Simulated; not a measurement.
**WCF: one candidate of a structure search**

Where does this trial cell of WCF go when cell and atoms are let free?

Program: an electronic-structure code. Level of theory: DFT PBE, scalar-relativistic, plane waves, PAW. These are calculated values, not measurements.

1 further run of the same task is left out (set aside as unsound or not needed).

## 1. The starting structure

It takes space group P6_3/mmc (No. 194, hexagonal). The conventional cell has a = 3.835 Å, b = 3.835 Å, c = 6.940 Å, α = 90.00°, β = 90.00°, γ = 120.00°. W (site symmetry -6m2) is surrounded by 3 C at 2.21 Å and 6 F at 2.81 Å. C (site symmetry -6m2) has 3 W at 2.21 Å as nearest neighbours. Around F (site symmetry -3m) lie 6 C at 2.81 Å and 6 W at 2.81 Å.

Coordinates:

```xyz
6
Lattice="3.8349 0.0000 0.0000 -1.9175 3.3211 0.0000 0.0000 0.0000 6.9397" Properties=species:S:1:pos:R:3 pbc="T T T"
W     0.0000    2.2141    1.7349
W     1.9175    1.1070    5.2047
C     0.0000    2.2141    5.2047
C     1.9175    1.1070    1.7349
F     0.0000    0.0000    0.0000
F     0.0000    0.0000    3.4698
```

A structure generator made this guess: species swapped into a database cell of SrBiAu (P6_3/mmc, No. 194), with W on the Sr sites, C on the Bi sites and F on the Au sites. Lengths come from tabulated atomic sizes and are only a guess.

## 2. A first look at the guess

Input file input.yaml:

```yaml
crystal:
  lattice:
    - [3.83492324, 0.0, 0.0]
    - [-1.91746162, 3.32114094, 0.0]
    - [0.0, 0.0, 6.93965269]
  atoms:
    - { symbol: W, position: [0.33333333, 0.66666667, 0.25] }
    - { symbol: W, position: [0.66666667, 0.33333333, 0.75] }
    - { symbol: C, position: [0.33333333, 0.66666667, 0.75] }
    - { symbol: C, position: [0.66666667, 0.33333333, 0.25] }
    - { symbol: F, position: [0.0, 0.0, 0.0] }
    - { symbol: F, position: [0.0, 0.0, 0.5] }
basis:
  ecutwfc: 420
kpoints:
  mp_grid: { grid: [6, 6, 4] }
hamiltonian:
  xc: pbe
scf:
  occupations: { method: gaussian, width: 0.1 }
  lower_state_search: "off"
output:
  forces: true
  stress: true
  eigenvalues: true
```

On the command line:

```sh
$ dft run input.yaml --threads 1 --pin off --max-ram 2048MiB --backend cpu --events-out ev --progress --plain --runs-dir out
```

Output, shortened:

```text
[...]
SCF converged after 7 iterations
Free energy (F): -22878.192627 eV
[...]
E sigma→0 (E₀):  -22878.169126 eV
Entropy (-TS):   -0.047003 eV (-7.834 meV/atom)
Fermi energy:    9.563412 eV
[...]
--- Forces (eV/Å), atoms counted from 1 ---
  atom   1  W     -0.00000000    -0.00000000    -0.00000000
  atom   2  W      0.00000000     0.00000000     0.00000000
  atom   3  C     -0.00000000    -0.00000000    -0.00000000
  atom   4  C      0.00000000     0.00000000     0.00000000
  atom   5  F     -0.00000000     0.00000000    -0.00000000
  atom   6  F     -0.00000000     0.00000000     0.00000000
[...]
--- Stress (GPa, compression-positive) ---
      -39.892462      -0.000000       0.000000
        0.000000     -39.892462      -0.000000
        0.000000      -0.000000     -15.841363
  P = ⅓ Tr σ = -31.8754 GPa (-318.754 kbar)
--- Band table (eV; the first three rows and the last of 21) ---
[...]
```

Wall time 1.4 s (1 thread of Intel Xeon 6975P-C (Granite Rapids), shared host); peak memory 0.39 GiB.

From the probe: pressure -31.9 GPa, largest force 0.00 eV/Å, gap on this mesh none (metal). A guess like this is first relaxed loosely on the coarse mesh.

## 3. Rough relaxation on the coarse mesh

input.yaml, as its differences from that of step 2:

```diff
@@ -25 +25,9 @@
   eigenvalues: true
+  populations: true
+magnetization:
+  spin_polarized: true
+relax:
+  adjacent_minimum: "off"
+  f_tol: 0.04
+  max_steps: 70
+  cell: { stress_tol: 0.4 }
```

On the command line:

```sh
$ dft run input.yaml --threads 1 --pin off --max-ram 2048MiB --backend cpu --events-out ev --progress --plain --runs-dir out
```

Output:

```text
Warning: RAYON_NUM_THREADS=1 ignored (pool sized by the plan → 1); use --threads N
band count auto-derived: 35 (N_el = 50.0; filled up to band 25; 31 by the electrons, moments and atoms)
Engine: dft, x86_64-unknown-linux-gnu
Pseudopotentials: kind: paw
Pseudopotential: W, paw, valence charge 14, recommended cutoff 420 eV (normal), W.paw
Pseudopotential: C, paw, valence charge 4, recommended cutoff 420 eV (normal), C.paw
Pseudopotential: F, paw, valence charge 7, recommended cutoff 420 eV (normal), F.paw
Functional definition: PBE
  parameter kappa = 0.804
  parameter beta = 0.06672455060314922
  exchange = pbe_x(kappa = kappa, mu = beta*pi^2/3)
  correlation = pbe_c(beta = beta)
Crystal: 6 atoms, lattice volume = 88.386 Å³
Basis set: ecut = 420 eV, 1751 PW (Γ), exchange–correlation on 54×54×96 points (8 copies of the dense FFT grid, shifted against one another)
Bands: 35, of which v1, the nominal top of the filled ones, is band 25 counted from 1 (24 counted from 0)
Symmetry: 24 space group operations
Space group: P63/mmc (ITA 194), of the structure as read, at distance tolerance 4.5e-5 Å
k-points: 21 of 144
Non-local potential: W, projectors of the file, l = 0: 3, l = 1: 2, l = 2: 2, l = 3: 1
Non-local potential: C, projectors of the file, l = 0: 2, l = 1: 2, l = 2: 1
Non-local potential: F, projectors of the file, l = 0: 2, l = 1: 2, l = 2: 1
PAW form: soft (Blöchl's): semilocal exchange-correlation on the pseudo side does not see the compensation charge
PAW one-centre angular grid: W, 590 points (default); XC on 64 Gauss nodes
PAW one-centre angular grid: C, 110 points (default); XC on 64 Gauss nodes
PAW one-centre angular grid: F, 110 points (default); XC on 64 Gauss nodes
Initial density: superposition of atomic densities (chi_scale 0.1, normalization cell, long waves kept (reshape's long-wave potential 0.00 eV rms))
Initial wavefunctions: pseudopotential atomic-orbital guess
Functional: x = pbe(κ = 0.804, μ = 0.2195149727645171), c = pbe(β = 0.06672455060314922)
SCF iter   1: F=—  HF=-22892.017196 eV  |F-HF|=—  |Δ(HF+E_count)|=         —  Δρ=1.65e-1 (↑1.65e-1 ↓1.65e-1)  dr2=1.18e2  dr2_m=0.00e0  M=0.000 μB ∫|m|=0.000 μB  β_m=0.30  ethr=3.10e-3  ⟨swp⟩=5.9  Hψ=3196  notcnv=0  defer=3
preconditioner: auto → Kerker (q_TF=auto, 2.481 Å⁻¹)  [metal: Δε(μ)=0.022 eV  Ē_g=8.039 eV  σ=0.100 eV  W_gap=0.12  n_scr=22 (ndim 8)  ℏωp=23.0 eV  f_vac=0.000  D(μ)=6.83/eV (n_scr^D=68)]
spin=Collinear: Kerker preconditioning applied to the charge; magnetization (m = ρ↑ − ρ↓) channel mixes plain (no charge-response kernel on spin).
SCF iter   2: F=—  HF=-22880.648872 eV  |F-HF|=—  |Δ(HF+E_count)|=    1.14e1  Δρ=5.76e-2 (↑5.76e-2 ↓5.76e-2)  dr2=1.27e1  dr2_m=0.00e0  M=0.000 μB ∫|m|=0.000 μB  β_m=0.29  ethr=3.10e-3  ⟨swp⟩=4.0  Hψ=1960  notcnv=0  defer=33
SCF iter   3: F=—  HF=-22878.896156 eV  |F-HF|=—  |Δ(HF+E_count)|=    1.75e0  Δρ=2.69e-2 (↑2.69e-2 ↓2.69e-2)  dr2=2.89e0  dr2_m=0.00e0  M=0.000 μB ∫|m|=0.000 μB  β_m=0.42  ethr=3.10e-3  ⟨swp⟩=2.0  Hψ=1437  notcnv=0  defer=37
SCF iter   4: F=—  HF=-22872.804838 eV  |F-HF|=—  |Δ(HF+E_count)|=    6.09e0  Δρ=7.99e-2 (↑7.99e-2 ↓6.45e-2)  dr2=3.63e0  dr2_m=3.71e0  M=6.832 μB ∫|m|=6.832 μB  ethr=3.10e-3  ⟨swp⟩=2.3  Hψ=1279  notcnv=0  defer=34
Mixer restart at iter 4: flushing history
SCF iter   5: F=—  HF=-22877.448477 eV  |F-HF|=—  |Δ(HF+E_count)|=         —  Δρ=4.04e-2 (↑3.93e-2 ↓4.04e-2)  dr2=1.02e0  dr2_m=1.11e0  M=2.786 μB ∫|m|=3.095 μB  β_m=0.42  ethr=3.10e-3  ⟨swp⟩=4.0  Hψ=3444  notcnv=0  defer=66
SCF iter   6: F=—  HF=-22877.918279 eV  |F-HF|=—  |Δ(HF+E_count)|=   4.70e-1  Δρ=3.36e-2 (↑2.70e-2 ↓3.36e-2)  dr2=4.45e-1  dr2_m=6.70e-1  M=2.101 μB ∫|m|=2.709 μB  β_m=0.71  ethr=2.04e-3  ⟨swp⟩=2.1  Hψ=2037  notcnv=0  defer=123
SCF iter   7: F=—  HF=-22878.322653 eV  |F-HF|=—  |Δ(HF+E_count)|=   4.04e-1  Δρ=1.51e-2 (↑1.51e-2 ↓1.06e-2)  dr2=3.30e-1  dr2_m=7.31e-2  M=1.909 μB ∫|m|=2.632 μB  β_m=0.80  ethr=8.89e-4  ⟨swp⟩=2.0  Hψ=2325  notcnv=0  defer=123
SCF iter   8: F=—  HF=-22878.326949 eV  |F-HF|=—  |Δ(HF+E_count)|=   4.30e-3  Δρ=4.23e-3 (↑4.00e-3 ↓4.23e-3)  dr2=2.36e-2  dr2_m=9.74e-3  M=1.712 μB ∫|m|=2.495 μB  β_m=0.84  ethr=6.60e-4  ⟨swp⟩=2.2  Hψ=2303  notcnv=0  defer=119
SCF iter   9: F=—  HF=-22878.332421 eV  |F-HF|=—  |Δ(HF+E_count)|=   5.47e-3  Δρ=2.08e-3 (↑1.46e-3 ↓2.08e-3)  dr2=7.60e-3  dr2_m=8.82e-4  M=1.756 μB ∫|m|=2.507 μB  β_m=0.84  ethr=4.71e-5  ⟨swp⟩=2.1  Hψ=1958  notcnv=0  defer=109
SCF iter  10: F=—  HF=-22878.332407 eV  |F-HF|=—  |Δ(HF+E_count)|=   1.41e-5  Δρ=7.11e-4 (↑7.11e-4 ↓5.26e-4)  dr2=9.65e-4  dr2_m=6.11e-5  M=1.775 μB ∫|m|=2.512 μB  β_m=0.92  ethr=1.52e-5  ⟨swp⟩=2.0  Hψ=1826  notcnv=0  defer=109
SCF iter  11: F=—  HF=-22878.332497 eV  |F-HF|=—  |Δ(HF+E_count)|=   8.97e-5  Δρ=1.24e-4 (↑8.63e-5 ↓1.24e-4)  dr2=2.34e-5  dr2_m=4.07e-6  M=1.784 μB ∫|m|=2.520 μB  β_m=0.96  ethr=1.93e-6  ⟨swp⟩=2.0  Hψ=2042  notcnv=0  defer=109
SCF iter  12: F=—  HF=-22878.332512 eV  |F-HF|=—  |Δ(HF+E_count)|=   1.51e-5  Δρ=3.07e-5 (↑3.07e-5 ↓2.82e-5)  dr2=7.72e-7  dr2_m=5.20e-7  M=1.784 μB ∫|m|=2.523 μB  β_m=0.98  ethr=4.69e-8  ⟨swp⟩=2.0  Hψ=2023  notcnv=0  defer=109
SCF iter  13: F=—  HF=-22878.332514 eV  |F-HF|=—  |Δ(HF+E_count)|=   1.90e-6  Δρ=1.49e-5 (↑1.49e-5 ↓1.07e-5)  dr2=7.40e-8  dr2_m=1.24e-7  M=1.785 μB ∫|m|=2.526 μB  β_m=0.99  ethr=2.00e-10  ⟨swp⟩=9.0  Hψ=6954  notcnv=0
iter 14 did not close the SCF: its close was put off for a magnetic moment that had not settled (scf_convergence_deferred on its scf_iter line)
SCF iter  14: F=-22878.332514 eV  HF=-22878.332514 eV  |F-HF|=1.69e-8  |Δ(HF+E_count)|=   3.25e-7  Δρ=4.92e-6 (↑4.09e-6 ↓4.92e-6)  dr2=6.11e-9  dr2_m=1.49e-8  M=1.785 μB ∫|m|=2.527 μB  β_m=1.00  ethr=1.48e-10  ⟨swp⟩=4.9  Hψ=5183  notcnv=0
SCF iter  15: F=-22878.332514 eV  HF=-22878.332514 eV  |F-HF|=9.50e-10  |Δ(HF+E_count)|=   4.73e-8  Δρ=1.15e-6 (↑1.15e-6 ↓8.18e-7)  dr2=1.20e-9  dr2_m=5.52e-10  M=1.786 μB ∫|m|=2.528 μB  ethr=1.22e-11  ⟨swp⟩=2.1  Hψ=4725  notcnv=0
SCF 1 converged in 15 iterations: F = -22878.332514 eV  dr2 = 1.20e-9
relax step   1: F+E_penalty+E_count = -22878.33251436 eV  Δ(F+E_penalty+E_count) = +0.000e0 eV  max|allowed force component| = 5.952e-16 eV/Å  Δτ_max = 0.0000 Å  P = -30.782 GPa  Ω = 88.386 Å³  (15 SCF iters, dr2 threshold 1.00e-7 eV, accepted)
[... from here on, the SCF cycles and remarks between the steps are left out ...]
relax step   2: F+E_penalty+E_count = -22880.19419637 eV  Δ(F+E_penalty+E_count) = -1.862e0 eV  max|allowed force component| = 3.531e-16 eV/Å  Δτ_max = 0.0000 Å  P = -18.764 GPa  Ω = 78.169 Å³  energy of the carried Pulay correction = +2.805e-2 eV  (10 SCF iters, dr2 threshold 6.00e-7 eV, accepted)
relax step   3: F+E_penalty+E_count = -22880.76616984 eV  Δ(F+E_penalty+E_count) = -5.720e-1 eV  max|allowed force component| = 1.175e-15 eV/Å  Δτ_max = 0.0000 Å  P = +5.015 GPa  Ω = 69.222 Å³  energy of the carried Pulay correction = +5.567e-2 eV  (9 SCF iters, dr2 threshold 6.00e-7 eV, accepted)
relax step   4: F+E_penalty+E_count = -22880.78489532 eV  Δ(F+E_penalty+E_count) = -1.873e-2 eV  max|allowed force component| = 8.327e-16 eV/Å  Δτ_max = 0.0000 Å  P = -0.732 GPa  Ω = 71.119 Å³  energy of the carried Pulay correction = +4.962e-2 eV  (9 SCF iters, dr2 threshold 6.00e-7 eV, accepted)
relax step   5: F+E_penalty+E_count = -22880.78906962 eV  Δ(F+E_penalty+E_count) = -4.174e-3 eV  max|allowed force component| = 1.573e-16 eV/Å  Δτ_max = 0.0000 Å  P = +0.041 GPa  Ω = 71.225 Å³  energy of the carried Pulay correction = +4.937e-2 eV  (7 SCF iters, dr2 threshold 6.00e-7 eV, accepted)
relax step   6: F+E_penalty+E_count = -22880.81990497 eV  Δ(F+E_penalty+E_count) = -3.084e-2 eV  max|allowed force component| = 3.917e-16 eV/Å  Δτ_max = 0.0000 Å  P = +3.015 GPa  Ω = 72.808 Å³  energy of the carried Pulay correction = +4.502e-2 eV  (10 SCF iters, dr2 threshold 6.00e-7 eV, accepted)
relax step   7: F+E_penalty+E_count = -22880.82860883 eV  Δ(F+E_penalty+E_count) = -8.704e-3 eV  max|allowed force component| = 2.452e-16 eV/Å  Δτ_max = 0.0000 Å  P = +3.690 GPa  Ω = 74.896 Å³  energy of the carried Pulay correction = +3.923e-2 eV  (8 SCF iters, dr2 threshold 6.00e-7 eV, accepted)
relax step   8: F+E_penalty+E_count = -22880.52024946 eV  Δ(F+E_penalty+E_count) = +3.084e-1 eV  max|allowed force component| = 4.718e-16 eV/Å  Δτ_max = 0.0000 Å  P = -13.131 GPa  Ω = 83.625 Å³  energy of the carried Pulay correction = +1.459e-2 eV  (10 SCF iters, dr2 threshold 6.00e-7 eV, rejected (line search))
relax step   9: F+E_penalty+E_count = -22880.84289238 eV  Δ(F+E_penalty+E_count) = -1.428e-2 eV  max|allowed force component| = 1.234e-16 eV/Å  Δτ_max = 0.0000 Å  P = +0.134 GPa  Ω = 75.959 Å³  energy of the carried Pulay correction = +3.599e-2 eV  (12 SCF iters, accepted)
relax step  10: F+E_penalty+E_count = -22880.84246814 eV  Δ(F+E_penalty+E_count) = +4.242e-4 eV  max|allowed force component| = 1.018e-16 eV/Å  Δτ_max = 0.0000 Å  P = +0.045 GPa  Ω = 75.959 Å³  stress off target by 5.00e-1 GPa  SCF on the basis re-selected at this cell (its energy is not comparable with the rows above)  (5 SCF iters)
relax step  11: F+E_penalty+E_count = -22880.84247470 eV  Δ(F+E_penalty+E_count) = -6.566e-6 eV  max|allowed force component| = 5.089e-16 eV/Å  Δτ_max = 0.0000 Å  P = +0.060 GPa  Ω = 76.346 Å³  energy of the carried Pulay correction = -1.114e-3 eV  (7 SCF iters, dr2 threshold 6.00e-7 eV, accepted)
relax step  12: F+E_penalty+E_count = -22880.84378064 eV  Δ(F+E_penalty+E_count) = -1.306e-3 eV  max|allowed force component| = 5.119e-16 eV/Å  Δτ_max = 0.0000 Å  P = +0.088 GPa  Ω = 76.346 Å³  stress off target by 1.53e-1 GPa  SCF on the basis re-selected at this cell (its energy is not comparable with the rows above)  (4 SCF iters)
basis re-selected at this cell: Δ(F+E_penalty+E_count) = -1.306e-3 eV, ΔP = +0.027 GPa vs the last step (what re-selecting the basis moved, of the pressure what is left beyond the Pulay correction that the steps carried, after the strain that the cell walked since its last selection, with what the two solves' SCF thresholds leave and, on support functions, any second-order correction that the steps lacked; it is no measure of the basis error at this ecutwfc). The dense FFT grid was sized anew with the basis: this SCF ran on 24×24×54 points, the steps before it on 24×24×50, so part of this shift can come from that change (see relax.cell in the input reference). This SCF's stress stands 1.53e-1 GPa from its target on what of the cell is left free (relax.cell.stress_tol is 4.00e-1 GPa) and its largest allowed force component is 5.12e-16 eV/Å (relax.f_tol is 4.00e-2 eV/Å): within both
SCF converged after 4 iterations
Magnetization: 1.6834 μB (25.8417 up, 24.1583 down)
Absolute magnetization: 2.0444 μB (∫|ρ↑−ρ↓|, with the PAW one-centre terms)
Spin contamination: 0.0300 ħ² per cell (⟨S²⟩ above its minimum at these occupations)
Per-site moments (μB) at R_I (Å): [(0.4130641612854568, 0.8164411577715326), (0.41306416128545664, 0.8164411577715326), (-0.06796040923839353, 0.8164411577715326), (-0.06796040923839346, 0.8164411577715326), (0.011910415097358419, 1.1247146769652538), (0.011910415097358544, 1.124714676965254)]
Free energy (F): -22880.843781 eV
Harris-Foulkes:  -22880.843781 eV  (|F-HF|=7.24e-10)
Internal energy: -22880.833936 eV  (E = F + TS)
E sigma→0 (E₀):  -22880.838858 eV
Entropy (-TS):   -0.009845 eV (-1.641 meV/atom)
Fermi energy:    11.861240 eV
--- Per-component energies (eV) ---
  E_band       = -417.382683
  E_kinetic    = 1482.639824
  E_local      = -3036.440698  (includes V_loc(G=0)·N_el)
  E_nonlocal   = 205.655900
  E_hartree    = 1058.698070
  E_xc         = -783.561393
  E_vxc        = -793.002115  (∫ρ·V_xc dr)
  E_paw        = -17722.962964  (= ΣΔE_a)
  E_vpaw       = -393.636113  (= ΣTr[D̂ρ^β])
  E_aug_tail   = 0.003945  (compensation charges beyond the density's cutoff)
  E_ewald      = -4084.866620
  E_smearing   = -0.009845  (= −TS)
  E_closure    = 0.000000  (closes the sum)
  Σ components = -22880.843781   (vs F -22880.843781, Δ=0.00e0)
--- Forces (eV/Å), atoms counted from 1 ---
  atom   1  W     -0.00000000     0.00000000     0.00000000
  atom   2  W      0.00000000    -0.00000000    -0.00000000
  atom   3  C     -0.00000000     0.00000000     0.00000000
  atom   4  C      0.00000000    -0.00000000    -0.00000000
  atom   5  F      0.00000000    -0.00000000     0.00000000
  atom   6  F     -0.00000000     0.00000000     0.00000000
  max |Σ_I F_I| component: 3.70e-17 eV/Å
--- Stress (GPa, compression-positive) ---
        0.055179       0.000000      -0.000000
        0.000000       0.055179      -0.000000
       -0.000000      -0.000000       0.152639
  P = ⅓ Tr σ = 0.0877 GPa (0.877 kbar)
--- Band table (eV; the first three rows and the last of 42) ---
  k-point 0 ↑: bands = ["-63.0799", "-63.0797", "-27.6515", "-27.6362", "-27.2387", "-27.2387", "-27.2380", "-27.2380", "-11.7794", "-11.6832", "-0.2227", "0.2114", "5.8894", "5.8894", "6.1755", "6.5332", "6.5332", "6.9137", "7.0087", "7.0087", "7.9611", "7.9611", "9.9078", "9.9648", "11.7085", "11.7085", "12.2513", "12.3469", "12.3469", "12.4074", "17.9194", "19.0526", "19.4900", "20.8952", "20.8952"]
[... 3 lines left out ...]
--- Relaxed structure (10 steps of the walk, 9 accepted, 2 SCFs on fresh bases) ---
  F+E_penalty+E_count = -22880.84378064 eV   max|allowed force component| = 5.119e-16 eV/Å   (the final SCF, on the basis selected at the relaxed cell)
  cell:  # Å, volume = 76.3463 Å³
    - [3.428163797940975, -1.5924395045316312e-32, 1.7839106535457263e-18]
    - [-1.7140818989704876, 2.9688769373510278, -8.919553267728632e-19]
    - [3.2281533696086104e-18, 2.000290427051848e-34, 7.501262257105846]
  atoms:
    - { symbol: W, position: [0.33333333333333337, 0.6666666666666667, 0.25] }
    - { symbol: W, position: [0.6666666666666667, 0.33333333333333337, 0.7500000000000001] }
    - { symbol: C, position: [0.33333333333333337, 0.6666666666666667, 0.7500000000000001] }
    - { symbol: C, position: [0.6666666666666667, 0.33333333333333337, 0.25] }
    - { symbol: F, position: [2.4234295798493304e-33, 1.9934065720355136e-34, -1.4333994598834955e-35] }
    - { symbol: F, position: [2.4074124304840448e-33, 3.080719247691248e-34, 0.5] }
--- Löwdin populations: 6 sites ---
  site symbol       q [e]    m [muB]
     0      W     12.7732     0.9632
     1      W     12.7732     0.9632
     2      C      4.6255    -0.1239
     3      C      4.6255    -0.1239
     4      F      7.5167    -0.0051
     5      F      7.5167    -0.0051
  spilling = 0.003382 (of n_electrons = 50.000000)
```

Wall time 43 s (1 thread of Intel Xeon 6975P-C (Granite Rapids), shared host); peak memory 0.47 GiB.

The steps of the relaxation:

| step | energy from step 1 (eV/cell) | largest force component (eV/Å) | pressure (GPa) | volume (Å³) |
| --- | --- | --- | --- | --- |
| 1 | 0.0000 | 0.0000 | -30.78 | 88.39 |
| 2 | -1.8617 | 0.0000 | -18.76 | 78.17 |
| 3 | -2.4337 | 0.0000 | 5.01 | 69.22 |
| 4 | -2.4524 | 0.0000 | -0.73 | 71.12 |
| 5 | -2.4566 | 0.0000 | 0.04 | 71.23 |
| 6 | -2.4874 | 0.0000 | 3.02 | 72.81 |
| 7 | -2.4961 | 0.0000 | 3.69 | 74.90 |
| 8 | -2.1877 | 0.0000 | -13.13 | 83.62 |
| 9 | -2.5104 | 0.0000 | 0.13 | 75.96 |
| 10 | -2.5100 | 0.0000 | 0.05 | 75.96 |
| 11 | -2.5100 | 0.0000 | 0.06 | 76.35 |
| 12 | -2.5113 | 0.0000 | 0.09 | 76.35 |

Step 1 is the start. Steps 10, 12 each repeat the geometry before them on a plane-wave basis chosen anew, so the energy can jump there without any move. Step 8 was tried and not accepted.

|  | before | after | change |
| --- | --- | --- | --- |
| a (Å) | 3.835 | 3.428 | -10.6 % |
| b (Å) | 3.835 | 3.428 | -10.6 % |
| c (Å) | 6.940 | 7.501 | +8.1 % |
| volume (Å³/atom) | 14.73 | 12.72 | -13.6 % |
| shortest distance (Å) | 2.214 | 1.979 | -10.6 % |
| space group (0.01 Å) | P6_3/mmc | P6_3/mmc | same |

The run keeps the 24 symmetry operations of the start, so it could not have lowered the symmetry.

By site:

```tsv
atom	moment in the atom's sphere (μB)	Löwdin electrons
W1	0.41	12.77
W2	0.41	12.77
C3	-0.07	4.63
C4	-0.07	4.63
F5	0.01	7.52
F6	0.01	7.52
```

The Löwdin counts miss 0.17 of the 50 electrons, which the atomic orbitals do not span, so they are no charges.

(Continued in part 2 of 2.)
